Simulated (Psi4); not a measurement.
# C2H5AlN2 (SMILES C#[C][Al]([NH2])[NH2]) at B3LYP/def2-TZVP (density fitting with def2-universal-jkfit, sweep point 3)

What is the vertical ionisation energy of C2H5AlN2 at B3LYP/def2-TZVP (density fitting with def2-universal-jkfit, sweep point 3)? Input form: a Python script.

Program for the calculation: Psi4 1.11.

6 further runs of the same task are left out: 4 that didn't finish, 2 set aside as unsound or not needed. Runs told in other sessions of the task aren't counted.

## Step 1: The molecule

C2H5AlN2: 10 atoms, total charge 0, spin state singlet. SMILES: `C#[C][Al]([NH2])[NH2]`. The shape is that of a PBE0-D4/def2-TZVP optimisation.

Bond lengths: C1–C2 1.210 Å, C2–Al3 1.908 Å, Al3–N4 1.763 Å, Al3–N5 1.763 Å, C1–H6 1.067 Å, N4–H7 1.006 Å, N4–H8 1.006 Å, N5–H9 1.006 Å, N5–H10 1.006 Å. Some angles: C1–C2–Al3 180.0°, C2–Al3–N4 118.9°, C2–Al3–N5 118.9°, N4–Al3–N5 122.2°, C2–C1–H6 180.0°, Al3–N4–H7 126.4°, Al3–N4–H8 123.3°, Al3–N5–H9 123.3°, Al3–N5–H10 126.4°, H7–N4–H8 110.4°.

## Step 2: The energy at B3LYP/def2-TZVP (density fitting with def2-universal-jkfit, sweep point 3)

The input, c2h5aln2.py:

```python
import psi4

psi4.set_memory('1600 MB')
psi4.set_num_threads(1)
psi4.set_output_file('run.log', False)

geom = psi4.geometry("""
C     -2.368100     1.221100     0.873300
C     -1.345900     0.693600     0.497800
Al     0.265700    -0.138000    -0.094200
N      0.247600    -1.861100    -0.467000
N      1.722400     0.842900    -0.249900
H     -3.269100     1.686000     1.204200
H      1.027400    -2.410800    -0.785900
H     -0.574800    -2.435200    -0.383700
H      1.750000     1.827100    -0.041300
H      2.627700     0.523400    -0.550300
symmetry c1
""")

psi4.set_options({
    'basis': 'def2-TZVP',
    'reference': 'rks',
    'puream': True,
    'scf_type': 'df',
    'dft_radial_points': 99,
    'dft_spherical_points': 590,
    'df_basis_scf': 'def2-universal-jkfit',
})

energy_value, wavefunction = psi4.energy("b3lyp", return_wfn=True)
print(f'b3lyp energy: {energy_value:.10f} Eh')
for k, v in sorted(psi4.core.scalar_variables().items()):
    print(f'{k:45s} {v:18.10f}')
```

Command:

```
$ python c2h5aln2.py
```

run.log:

```text
[...]
  Running in c1 symmetry.
[...]
  Nuclear repulsion =  183.107231259528220
[...]
  Multiplicity = 1
[...]
  Nalpha       = 22
  Nbeta        = 22
[...]
    Number of basis functions: 191
[...]
   @DF-RKS iter   1:  -430.39876361620907   -2.93513e-01   7.61797e-03 DIIS/ADIIS
[...]
   @DF-RKS iter   9:  -431.29969515551545   -7.18514e-08   2.94763e-07 DIIS
[...]
    Orbital Energies [Eh]
    ---------------------
    Doubly Occupied:
       1A    -55.995258     2A    -14.278156     3A    -14.278149
       4A    -10.168105     5A    -10.147570     6A     -4.106449
       7A     -2.663031     8A     -2.657601     9A     -2.656682
      10A     -0.826212    11A     -0.817723    12A     -0.735095
      13A     -0.538415    14A     -0.479659    15A     -0.470483
      16A     -0.456096    17A     -0.382981    18A     -0.375054
      19A     -0.291010    20A     -0.283750    21A     -0.267576
      22A     -0.248395
[...]
  @DF-RKS Final Energy:  -431.29969515551545
   => Energetics <=
    Nuclear Repulsion Energy =            183.1072312595282199
    One-Electron Energy =                -956.3364521360693971
    Two-Electron Energy =                 378.5266832276558944
    DFT Exchange-Correlation Energy =     -36.5971575066301966
    Empirical Dispersion Energy =           0.0000000000000000
    VV10 Nonlocal Energy =                  0.0000000000000000
    Total Energy =                       -431.2996951555154510
[...]
 Multipole Moments:
 ------------------------------------------------------------------------------------
     Multipole            Electronic (a.u.)      Nuclear  (a.u.)        Total (a.u.)
 ------------------------------------------------------------------------------------
 L = 1.  Multiply by 2.5417464519 to convert [e a0] to [Debye]
 Dipole X            :         -1.2709818            1.5795629            0.3085811
 Dipole Y            :          0.6554296           -0.8146563           -0.1592266
 Dipole Z            :          0.4671252           -0.5806698           -0.1135446
 Magnitude           :                                                    0.3653324
[...]
```

Standard output:

```text
b3lyp energy: -431.2996951555 Eh
CURRENT ENERGY                                   -431.2996951555
CURRENT REFERENCE ENERGY                         -431.2996951555
DD SOLVATION ENERGY                                 0.0000000000
DFT FUNCTIONAL TOTAL ENERGY                      -431.2996951555
DFT TOTAL ENERGY                                 -431.2996951555
DFT VV10 ENERGY                                     0.0000000000
DFT XC ENERGY                                     -36.5971575066
GRID ELECTRONS ALPHA                               21.9999999145
GRID ELECTRONS BETA                                21.9999999145
GRID ELECTRONS TOTAL                               43.9999998290
NUCLEAR REPULSION ENERGY                          183.1072312595
ONE-ELECTRON ENERGY                              -956.3364521361
PCM POLARIZATION ENERGY                             0.0000000000
PE ENERGY                                           0.0000000000
SCF ITERATION ENERGY                             -431.2996951555
SCF ITERATIONS                                      9.0000000000
SCF TOTAL ENERGY                                 -431.2996951555
TWO-ELECTRON ENERGY                               378.5266832277
XC GRID RADIAL POINTS                              99.0000000000
XC GRID SPHERICAL POINTS                          590.0000000000
XC GRID TOTAL POINTS                           555837.0000000000
```

Run time: 32 s. Hardware: 1 thread of AMD EPYC 7B13 (Zen 3), shared host; peak memory 1.1 GiB.

## Step 3: The doublet cation, same level

The input, calc.py:

```python
import psi4

psi4.set_memory('1600 MB')
psi4.set_num_threads(1)
psi4.core.set_output_file('run.log', False)

m = psi4.geometry("""
1 2
C     -2.368100     1.221100     0.873300
C     -1.345900     0.693600     0.497800
Al     0.265700    -0.138000    -0.094200
N      0.247600    -1.861100    -0.467000
N      1.722400     0.842900    -0.249900
H     -3.269100     1.686000     1.204200
H      1.027400    -2.410800    -0.785900
H     -0.574800    -2.435200    -0.383700
H      1.750000     1.827100    -0.041300
H      2.627700     0.523400    -0.550300
units angstrom
symmetry c1
""")

psi4.set_options({
    'basis': 'def2-TZVP',
    'reference': 'uks',
    'puream': True,
    'scf_type': 'df',
    'dft_radial_points': 99,
    'dft_spherical_points': 590,
    'df_basis_scf': 'def2-universal-jkfit',
    'maxiter': 100,
})

e_tot = psi4.energy("b3lyp", molecule=m)
print('E =', round(e_tot, 9))
for k, v in sorted(psi4.core.scalar_variables().items()):
    print(f'{k:45s} {v:18.10f}')
```

Command:

```
$ python calc.py
```

run.log:

```text
[...]
  Running in c1 symmetry.
[...]
  Nuclear repulsion =  183.107231259528220
[...]
  Multiplicity = 2
[...]
  Nalpha       = 22
  Nbeta        = 21
[...]
    Number of basis functions: 191
[...]
   @DF-UKS iter   1:  -430.39066557221543   -2.85415e-01   6.01168e-03 ADIIS/DIIS
[...]
   @DF-UKS iter  12:  -430.96708183216953   -5.88761e-07   6.80776e-07 DIIS
[...]
   @S^2 Observed:                7.679405185E-01
[...]
    Orbital Energies [Eh]
    ---------------------
    Alpha Occupied:
       1A    -56.223430     2A    -14.565109     3A    -14.565031
       4A    -10.328240     5A    -10.303753     6A     -4.334814
       7A     -2.891104     8A     -2.886231     9A     -2.884728
      10A     -1.100288    11A     -1.092468    12A     -0.888885
      13A     -0.734316    14A     -0.725755    15A     -0.707282
      16A     -0.675942    17A     -0.646520    18A     -0.561493
      19A     -0.558614    20A     -0.542533    21A     -0.438262
      22A     -0.437796
    Alpha Virtual:
      23A     -0.197256    24A     -0.193639    25A     -0.163418
[...]
  @DF-UKS Final Energy:  -430.96708183216953
   => Energetics <=
    Nuclear Repulsion Energy =            183.1072312595282199
    One-Electron Energy =                -946.6480372665643017
    Two-Electron Energy =                 368.9162707563762638
    DFT Exchange-Correlation Energy =     -36.3425465815097439
    Empirical Dispersion Energy =           0.0000000000000000
    VV10 Nonlocal Energy =                  0.0000000000000000
    Total Energy =                       -430.9670818321695265
  UHF NO Occupations:
  HONO-2 :   20  A 1.9996775
  HONO-1 :   21  A 1.9919150
[...]
 Multipole Moments:
 ------------------------------------------------------------------------------------
     Multipole            Electronic (a.u.)      Nuclear  (a.u.)        Total (a.u.)
 ------------------------------------------------------------------------------------
 L = 1.  Multiply by 2.5417464519 to convert [e a0] to [Debye]
 Dipole X            :          0.0357224            1.5795629            1.6152853
 Dipole Y            :         -0.0170096           -0.8146563           -0.8316659
 Dipole Z            :         -0.0124337           -0.5806698           -0.5931035
 Magnitude           :                                                    1.9111742
[...]
```

On the terminal:

```text
E = -430.967081832
CURRENT ENERGY                                   -430.9670818322
CURRENT REFERENCE ENERGY                         -430.9670818322
DD SOLVATION ENERGY                                 0.0000000000
DFT FUNCTIONAL TOTAL ENERGY                      -430.9670818322
DFT TOTAL ENERGY                                 -430.9670818322
DFT VV10 ENERGY                                     0.0000000000
DFT XC ENERGY                                     -36.3425465815
GRID ELECTRONS ALPHA                               21.9999997500
GRID ELECTRONS BETA                                20.9999996623
GRID ELECTRONS TOTAL                               42.9999994123
NUCLEAR REPULSION ENERGY                          183.1072312595
ONE-ELECTRON ENERGY                              -946.6480372666
PCM POLARIZATION ENERGY                             0.0000000000
PE ENERGY                                           0.0000000000
SCF ITERATION ENERGY                             -430.9670818322
SCF ITERATIONS                                     12.0000000000
SCF TOTAL ENERGY                                 -430.9670818322
TWO-ELECTRON ENERGY                               368.9162707564
XC GRID RADIAL POINTS                              99.0000000000
XC GRID SPHERICAL POINTS                          590.0000000000
XC GRID TOTAL POINTS                           555837.0000000000
```

Run time: 67 s. Hardware: 1 thread of AMD EPYC 7B13 (Zen 3), shared host; peak memory 1.1 GiB.

## Step 4: Summary of results

Level: B3LYP/def2-TZVP (density fitting with def2-universal-jkfit, sweep point 3).

```
                                          quantity          value
                    singlet C2H5AlN2: total energy  -431.29970 Eh
                   singlet C2H5AlN2: dipole moment         0.93 D
                     singlet C2H5AlN2: HOMO energy       -6.76 eV
                     singlet C2H5AlN2: LUMO energy       -0.34 eV
                   singlet C2H5AlN2: HOMO–LUMO gap        6.42 eV
                      doublet cation: total energy  -430.96708 Eh
doublet cation: HOMO energy (highest over α and β)      -11.87 eV
 doublet cation: LUMO energy (lowest over α and β)      -11.37 eV
                              doublet cation: ⟨S²⟩          0.768
vertical ionisation energy (to the doublet cation)       9.051 eV
```

**Reading.** The vertical ionisation energy comes to 9.05 eV (873 kJ/mol). −ε(HOMO) before ionisation, 6.76 eV, is 2.29 eV below this ionisation energy.
